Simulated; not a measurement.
# Sn4S6O: the cost of one run

Method: DFT PBE, scalar-relativistic, plane waves, PAW.

4 further runs of the same task are left out: 4 set aside as unsound or not needed.

## Step 1: Starting point

The structure is trigonal, space group P-3m1 (No. 164). The conventional cell has a = 3.703 Å, b = 3.703 Å, c = 6.828 Å, α = 90.00°, β = 90.00°, γ = 120.00°. Sn (site symmetry -3m) has 6 S at 2.60 Å in its first shell of neighbours. S (site symmetry 3m) is surrounded by 3 Sn at 2.60 Å.

Structure file:

```cif
data_structure
_symmetry_space_group_name_H-M 'P 1'
_symmetry_Int_Tables_number 1
_cell_length_a 3.7031
_cell_length_b 3.7031
_cell_length_c 6.8277
_cell_angle_alpha 90.000
_cell_angle_beta 90.000
_cell_angle_gamma 120.000
_cell_volume 81.08
loop_
_atom_site_label
_atom_site_type_symbol
_atom_site_fract_x
_atom_site_fract_y
_atom_site_fract_z
_atom_site_occupancy
Sn1 Sn 0.00000 0.00000 0.00000 1
S1 S 0.33333 0.66667 0.21645 1
S2 S 0.66667 0.33333 0.78355 1
```

It goes back to an entry of the Materials Project.

It is the result of an earlier relaxation at this level (volume 27.03 Å³/atom; gap on the mesh: 1.54 eV).

## Step 2: Relaxing the first end

The supercell's rows are 0 0 1; -2 -2 0; 2 0 0 in vectors of the relaxed cell. Atom 5 is the O that will move.

The input, input.yaml:

```yaml
crystal:
  lattice:
    - [0.0, 0.0, 6.8276761428]
    - [-3.703124914, -6.4140004978, 0.0]
    - [7.406249828, 0.0, 0.0]
  atoms:
    - { symbol: Sn, position: [0.0, 0.5, 0.0] }
    - { symbol: Sn, position: [0.0, 0.5, 0.5] }
    - { symbol: Sn, position: [0.0, 0.0, 0.0] }
    - { symbol: Sn, position: [0.0, 0.0, 0.5] }
    - { symbol: O, position: [0.2164499887, 0.1666666667, 0.8333333333] }
    - { symbol: S, position: [0.2164499887, 0.1666666667, 0.3333333333] }
    - { symbol: S, position: [0.2164499887, 0.6666666667, 0.8333333333] }
    - { symbol: S, position: [0.2164499887, 0.6666666667, 0.3333333333] }
    - { symbol: S, position: [0.7835500113, 0.3333333333, 0.1666666667] }
    - { symbol: S, position: [0.7835500113, 0.8333333333, 0.1666666667] }
    - { symbol: S, position: [0.7835500113, 0.8333333333, 0.6666666667] }
basis:
  ecutwfc: 420
  xc_grid: 2
kpoints:
  mp_grid: { grid: [2, 2, 2], shift: [0.0, 0.0, 0.0] }
hamiltonian:
  xc: pbe
scf:
  occupations: { method: gaussian, width: 0.02 }
output:
  forces: true
  stress: false
  eigenvalues: true
  write_density: true
  write_potential: true
  elf: true
  volumetric_format: npy
relax:
  adjacent_minimum: "off"
  f_tol: 0.02
  max_steps: 60
```

The run is started by

```
> dft run input.yaml --threads 4 --pin off --max-ram 10240MiB --backend cpu --events-out ev --progress --plain --runs-dir out
```

**Question.** How long does this run take on 4 threads of AMD EPYC 9R45 (Zen 5), shared host, and how much memory does it need?

About 18 s, with a peak of 0.89 GiB.
